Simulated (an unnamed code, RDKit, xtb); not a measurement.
# C5H9F3: which of the isomers drawn lies lowest?, part 2 of 2

A sample of isomers of C5H9F3 is drawn. Aim: find which of them has the lowest free energy at 298.15 K, then its properties. The sample is small against all isomers, and the most stable one of this formula need not be in it.

xtb, the unnamed code and PySCF; isolated molecules.

## Step 9: Energies at the top level

Each finalist gets a single point at CCSD(T)/def2-SVP + MP2/def2-TZVPP - MP2/def2-SVP.

c045a, CCSD(T)/def2-SVP:

input.yaml reads:

```yaml
crystal:
  periodic: [false, false, false]
  atoms:
    - symbol: C
      position_ang: [-0.611308, -0.110613, -1.546513]
    - symbol: C
      position_ang: [-0.231559, -0.247553, -0.061300]
    - symbol: C
      position_ang: [-1.266018, 0.467565, 0.826010]
    - symbol: C
      position_ang: [1.176281, 0.322034, 0.188387]
    - symbol: C
      position_ang: [-0.224934, -1.740983, 0.304507]
    - symbol: F
      position_ang: [-1.439390, -2.315105, 0.109418]
    - symbol: F
      position_ang: [0.103202, -1.941575, 1.606307]
    - symbol: F
      position_ang: [0.667973, -2.440546, -0.441088]
    - symbol: H
      position_ang: [-0.622601, 0.959653, -1.832472]
    - symbol: H
      position_ang: [-1.616475, -0.531787, -1.743279]
    - symbol: H
      position_ang: [0.116766, -0.634526, -2.196058]
    - symbol: H
      position_ang: [-2.281952, 0.056096, 0.667772]
    - symbol: H
      position_ang: [-1.287755, 1.547343, 0.579072]
    - symbol: H
      position_ang: [-1.013552, 0.363204, 1.899257]
    - symbol: H
      position_ang: [1.933394, -0.195315, -0.432578]
    - symbol: H
      position_ang: [1.195071, 1.399381, -0.069158]
    - symbol: H
      position_ang: [1.468646, 0.215310, 1.251212]
basis:
  gaussian: {orbitals: def2-SVP}
magnetization: {spin_polarized: false, initial_magnetization: 0}
correlation: {method: ccsd_t, frozen_orbitals: {F: 1, C: 1, H: 0}}
```

On the command line:

```
$ dft run input.yaml --threads 4 --pin off --max-ram 7830MiB --events-out events.jsonl --progress --plain --runs-dir runs
```

The program printed (excerpt; [...] marks lines left out):

```text
Warning: RAYON_NUM_THREADS=4 ignored (pool sized by the plan → 4); use --threads N
Functional definition: HF
  name "HF"
[...]
1587 factors; integrals over basis functions are off by at most 1.2e-3 eV
[...]
mean field -13402.74629553 eV, -492.5418416530 hartree, gradient 2.1e-6 eV, S^2 0.000000; 0 other end points of the search recorded, 0 dependent functions left out
8 core orbitals not correlated: weight in the atoms' cores, before any rotation towards them, 1.000 or more for the frozen orbitals, at most 0.000 for the correlated occupied ones
reference -13402.74629553 eV, -492.5418416530 hartree; 25, 25 occupied and 124, 124 virtual orbitals, 1587 factors
second order -34.41734223 eV of doubles, -0.00000000 eV of singles
cycle   1  -35.19470445 eV  change   -7.8e-1 eV  update   1.2e-1
[...]
cycle   8  -36.15429793 eV  change    5.9e-5 eV  update   3.4e-5
perturbative correction -0.92284674 eV, -0.0339139922 hartree
Total energy: -13439.82344020 eV, -493.9044015877 hartree
```

Wall time 71 s (4 threads of Arm Neoverse V1, shared host); peak memory 1.8 GiB.

## Step 10: c045a at MP2/def2-TZVPP

input.yaml reads:

```yaml
crystal:
  periodic: [false, false, false]
  atoms:
    - {symbol: C, position_ang: [-0.611308, -0.110613, -1.546513]}
    - {symbol: C, position_ang: [-0.231559, -0.247553, -0.061300]}
    - {symbol: C, position_ang: [-1.266018, 0.467565, 0.826010]}
    - {symbol: C, position_ang: [1.176281, 0.322034, 0.188387]}
    - {symbol: C, position_ang: [-0.224934, -1.740983, 0.304507]}
    - {symbol: F, position_ang: [-1.439390, -2.315105, 0.109418]}
    - {symbol: F, position_ang: [0.103202, -1.941575, 1.606307]}
    - {symbol: F, position_ang: [0.667973, -2.440546, -0.441088]}
    - {symbol: H, position_ang: [-0.622601, 0.959653, -1.832472]}
    - {symbol: H, position_ang: [-1.616475, -0.531787, -1.743279]}
    - {symbol: H, position_ang: [0.116766, -0.634526, -2.196058]}
    - {symbol: H, position_ang: [-2.281952, 0.056096, 0.667772]}
    - {symbol: H, position_ang: [-1.287755, 1.547343, 0.579072]}
    - {symbol: H, position_ang: [-1.013552, 0.363204, 1.899257]}
    - {symbol: H, position_ang: [1.933394, -0.195315, -0.432578]}
    - {symbol: H, position_ang: [1.195071, 1.399381, -0.069158]}
    - {symbol: H, position_ang: [1.468646, 0.215310, 1.251212]}
basis:
  gaussian: {orbitals: def2-TZVPP}
total_charge: 0
correlation: {method: mp2, frozen_orbitals: {F: 1, C: 1, H: 0}}
```

On the command line:

```
$ dft run input.yaml --threads 4 --pin off --max-ram 7830MiB --events-out events.jsonl --progress --plain --runs-dir runs
```

The program printed:

```text
Warning: RAYON_NUM_THREADS=4 ignored (pool sized by the plan → 4); use --threads N
Functional definition: HF
  name "HF"
  exchange = exact_x
  correlation = 0
2275 factors; integrals over basis functions are off by at most 1.1e-3 eV
mean field evaluation 1: about -13412.0784 eV, gradient 5.3e1 eV
mean field evaluation 2: about -13412.3956 eV, gradient 5.3e1 eV
mean field evaluation 4: about -13418.5327 eV, gradient 5.3e0 eV
mean field evaluation 8: about -13418.6236 eV, gradient 3.2e-1 eV
mean field -13418.62400854 eV, -493.1253368439 hartree, gradient 3.1e-6 eV, S^2 0.000000; 0 other end points of the search recorded, 0 dependent functions left out
8 core orbitals not correlated: weight in the atoms' cores, before any rotation towards them, 1.000 or more for the frozen orbitals, at most 0.000 for the correlated occupied ones
reference -13418.62400854 eV, -493.1253368439 hartree; 25, 25 occupied and 341, 341 virtual orbitals, 2275 factors
second order -43.85290742 eV of doubles, -0.00000000 eV of singles
Total energy: -13462.47691596 eV, -494.7369014669 hartree
```

Run time: 13 s. Hardware: 4 threads of Arm Neoverse V1, shared host; peak memory 1.6 GiB.

## Step 11: c124a at CCSD(T)/def2-SVP

input.yaml reads:

```yaml
crystal:
  periodic: [false, false, false]
  atoms:
    - {symbol: C, position_ang: [-2.109861, -1.370834, 0.463128]}
    - {symbol: C, position_ang: [-1.763645, 0.099081, 0.192506]}
    - {symbol: C, position_ang: [-2.008576, 0.457738, -1.279191]}
    - {symbol: C, position_ang: [-0.321599, 0.377787, 0.653894]}
    - {symbol: C, position_ang: [0.102403, 1.832798, 0.676406]}
    - {symbol: F, position_ang: [-0.781257, 2.604577, 1.359472]}
    - {symbol: F, position_ang: [1.309566, 1.973644, 1.279048]}
    - {symbol: F, position_ang: [0.220184, 2.367631, -0.567253]}
    - {symbol: H, position_ang: [-1.456924, -2.047559, -0.128310]}
    - {symbol: H, position_ang: [-3.159007, -1.589627, 0.180103]}
    - {symbol: H, position_ang: [-1.984925, -1.633560, 1.533490]}
    - {symbol: H, position_ang: [-2.430294, 0.731163, 0.820127]}
    - {symbol: H, position_ang: [-1.834886, 1.530550, -1.484591]}
    - {symbol: H, position_ang: [-3.052134, 0.218692, -1.567566]}
    - {symbol: H, position_ang: [-1.335901, -0.124909, -1.944176]}
    - {symbol: H, position_ang: [0.408389, -0.166113, 0.017681]}
    - {symbol: H, position_ang: [-0.181637, 0.006795, 1.689972]}
basis:
  gaussian:
    orbitals: def2-SVP
total_charge: 0
correlation:
  method: ccsd_t
  frozen_orbitals: {F: 1, C: 1, H: 0}
```

On the command line:

```
$ dft run input.yaml --threads 4 --pin off --max-ram 7830MiB --events-out events.jsonl --progress --plain --runs-dir runs
```

The program printed (excerpt; [...] marks lines left out):

```text
Warning: RAYON_NUM_THREADS=4 ignored (pool sized by the plan → 4); use --threads N
Functional definition: HF
  name "HF"
[...]
1588 factors; integrals over basis functions are off by at most 1.1e-3 eV
[...]
mean field -13402.68020668 eV, -492.5394129324 hartree, gradient 2.2e-6 eV, S^2 0.000000; 0 other end points of the search recorded, 0 dependent functions left out
8 core orbitals not correlated: weight in the atoms' cores, before any rotation towards them, 1.000 or more for the frozen orbitals, at most 0.000 for the correlated occupied ones
reference -13402.68020668 eV, -492.5394129324 hartree; 25, 25 occupied and 124, 124 virtual orbitals, 1588 factors
second order -34.30780222 eV of doubles, -0.00000000 eV of singles
cycle   1  -35.12365765 eV  change   -8.2e-1 eV  update   1.2e-1
[...]
cycle   8  -36.07125706 eV  change    6.0e-5 eV  update   3.4e-5
perturbative correction -0.90671774 eV, -0.0333212624 hartree
Total energy: -13439.65818147 eV, -493.8983284416 hartree
```

Run time: 71 s. Hardware: 4 threads of Arm Neoverse V1, shared host; peak memory 1.8 GiB.

## Step 12: The ranking

Energies in kcal/mol from c045a; G adds the thermal terms to the CCSD(T)/def2-SVP + MP2/def2-TZVPP - MP2/def2-SVP energy. The columns left of the relaxed level are at the tight-binding geometries.

```tsv
label	SMILES	spin	GFN2-xTB	HF/STO-3G	r2SCAN-D4/def2-SVP	PBE-D3(BJ)/def2-SVP	HF/def2-SVP	MP2/def2-SVP	CCSD(T)/def2-SVP + MP2/def2-TZVPP - MP2/def2-SVP	G	share at equilibrium	T1
c045a	CC(C)(C)C(F)(F)F	singlet	0.0	0.0	0.0	0.0	0.0	0.0	0.0	0.0	98.2 %	0.010
c124a	CC(C)CC(F)(F)F	singlet	3.4	1.6	3.7	2.2	1.5	4.1	3.4	2.8	0.9 %	0.010
c290a	CCCCC(F)(F)F	singlet	4.3	0.7	4.2	2.6	0.2	4.9	3.8	2.8	0.9 %	0.010
c598a	C[C@H](F)CC(C)(F)F	singlet	5.1	11.3	10.7	9.4	6.9	13.1	8.5	7.0	< 0.1 %	0.010
```

Lowest found: c045a, `CC(C)(C)C(F)(F)F`, a singlet. Bond lengths: C1–C2 1.539 Å, C2–C3 1.539 Å, C2–C4 1.539 Å, C2–C5 1.538 Å, C5–F6 1.357 Å, C5–F7 1.357 Å, C5–F8 1.357 Å, C1–H9 1.108 Å, C1–H10 1.107 Å, C1–H11 1.107 Å, C3–H12 1.107 Å, C3–H13 1.108 Å, C3–H14 1.107 Å, C4–H15 1.107 Å, C4–H16 1.108 Å, C4–H17 1.107 Å. Some angles: C1–C2–C3 110.4°, C1–C2–C4 110.4°, C1–C2–C5 108.5°, C3–C2–C4 110.4°, C3–C2–C5 108.5°, C4–C2–C5 108.5°, C2–C5–F6 111.9°, C2–C5–F7 111.9°, C2–C5–F8 111.9°, F6–C5–F7 107.0°.

```xyz
17

C    -0.6113   -0.1106   -1.5465
C    -0.2316   -0.2476   -0.0613
C    -1.2660    0.4676    0.8260
C     1.1763    0.3220    0.1884
C    -0.2249   -1.7410    0.3045
F    -1.4394   -2.3151    0.1094
F     0.1032   -1.9416    1.6063
F     0.6680   -2.4405   -0.4411
H    -0.6226    0.9597   -1.8325
H    -1.6165   -0.5318   -1.7433
H     0.1168   -0.6345   -2.1961
H    -2.2820    0.0561    0.6678
H    -1.2878    1.5473    0.5791
H    -1.0136    0.3632    1.8993
H     1.9334   -0.1953   -0.4326
H     1.1951    1.3994   -0.0692
H     1.4686    0.2153    1.2512
```

## Step 13: Outcome

This closing draws on all 2 parts.

| quantity | value |
| --- | --- |
| lowest structure found | CC(C)(C)C(F)(F)F, singlet |
| next finalist | CC(C)CC(F)(F)F, singlet, 2.8 kcal/mol higher in G |
| share at equilibrium, among the finalists | 98.2 % |
| funnel | 51 starts, 50 minima at GFN2-xTB, 19 screening runs, 6 relaxed, 4 ranked |

The lowest structure found is `CC(C)(C)C(F)(F)F`. The margin, 2.8 kcal/mol, is modest. GFN2-xTB, HF/STO-3G, r2SCAN-D4/def2-SVP, PBE-D3(BJ)/def2-SVP, HF/def2-SVP and MP2/def2-SVP already put its bonding pattern lowest among the structures in one piece. 34 minima inside the window were never screened. The search is not exhaustive (a finite list of starts, one conformer a finalist), so a lower isomer can't be ruled out. Only 14 drawn patterns were tried, so whole families of isomers are missing, and the result ranks this sample alone.
